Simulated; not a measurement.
# HfTiO4: the cost of one run

Method: DFT PBE, scalar-relativistic, plane waves, PAW.

1 further run of the same task is left out (set aside as unsound or not needed).

## 1. The structure to begin with

The structure is triclinic, space group P-1 (No. 2). Conventional cell: a = 3.191 Å, b = 5.464 Å, c = 10.747 Å, α = 94.92°, β = 98.33°, γ = 90.00°. Around Hf (site symmetry -1) lie 6 O at 2.08 to 2.09 Å. Ti (site symmetry 1) is surrounded by 4 O at 1.84 to 2.02 Å. Around O (site symmetry 1) lie 3 Hf at 2.08 to 2.09 Å. O (site symmetry 1) is surrounded by 2 Ti at 1.84 to 2.02 Å.

As a file:

```
Hf Ti O
1.0
     3.19147   -0.00064    0.01001
     0.00065    5.46405    0.03723
     1.52447    0.84909   10.60432
Hf Ti O
2 2 8
Direct
  0.00000 0.00000 0.00000
  0.50000 0.50000 0.00000
  0.33644 0.75001 0.49999
  0.66356 0.24999 0.50001
  0.45360 0.81807 0.09505
  0.95361 0.31807 0.09505
  0.04639 0.68193 0.90495
  0.54640 0.18193 0.90495
  0.69313 0.90908 0.58684
  0.22205 0.40905 0.58683
  0.77795 0.59095 0.41317
  0.30687 0.09092 0.41316
```

It is the end of an earlier relaxation with the same method, from a generated guess; it is a trial structure. At a tolerance of 0.02 Å it has space group P-1 (No. 2); it has 15.39 Å³/atom, an uncorrected energy of -3.03 eV/atom over the elements.

## 2. Electronic structure at the relaxed geometry

File input.yaml:

```yaml
crystal:
  lattice:
    - [3.1914739685, -0.0006378009, 0.0100110061]
    - [0.0006498362, 5.4640464374, 0.0372331395]
    - [1.5244686859, 0.8490942763, 10.6043233728]
  atoms:
    - { symbol: Hf, position: [0.0, 0.0, 0.0] }
    - { symbol: Hf, position: [0.5, 0.5, 0.0] }
    - { symbol: Ti, position: [0.3364356476, 0.7500050036, 0.4999893268] }
    - { symbol: Ti, position: [0.6635643524, 0.2499949964, 0.5000106732] }
    - { symbol: O, position: [0.4535966699, 0.8180718011, 0.0950518293] }
    - { symbol: O, position: [0.9536054132, 0.318072023, 0.0950516193] }
    - { symbol: O, position: [0.0463945868, 0.681927977, 0.9049483807] }
    - { symbol: O, position: [0.5464033301, 0.1819281989, 0.9049481707] }
    - { symbol: O, position: [0.6931329002, 0.9090833855, 0.5868379903] }
    - { symbol: O, position: [0.2220504728, 0.4090516194, 0.5868256411] }
    - { symbol: O, position: [0.7779495272, 0.5909483806, 0.4131743589] }
    - { symbol: O, position: [0.3068670998, 0.0909166145, 0.4131620097] }
basis:
  ecutwfc: 420
kpoints:
  mp_grid: { grid: [8, 4, 4] }
  band_path:
    path:
      - [[0.0, 0.0, 0.0], [0.0, 0.5, 0.0]]
      - [[0.5, 0.0, 0.0], [0.0, 0.0, 0.0], [0.0, 0.0, -0.5]]
      - [[-0.5, -0.5, -0.5], [0.0, 0.0, 0.0], [-0.5, 0.0, -0.5]]
      - [[0.0, -0.5, -0.5], [0.0, 0.0, 0.0], [-0.5, 0.5, 0.0]]
    npoints: 10
hamiltonian:
  xc: pbe
scf:
  occupations: { method: gaussian, width: 0.02 }
  n_extra_bands: 30
output:
  forces: true
  stress: true
  eigenvalues: true
  populations: true
  dos: { projected: true, de: 0.02, nscf_kmesh: { grid: [12, 6, 6] } }
  bader: false
  write_density: true
  write_potential: true
  elf: true
  volumetric_format: npy
```

Command:

```bash
dft run input.yaml --threads 4 --pin off --max-ram 8192MiB --backend cpu --events-out ev --progress --plain --runs-dir out
```

Q: Estimate wall time and peak memory on 4 threads of Intel Xeon at 2.70GHz, shared host.

About 89 s, with a peak of 2.2 GiB.
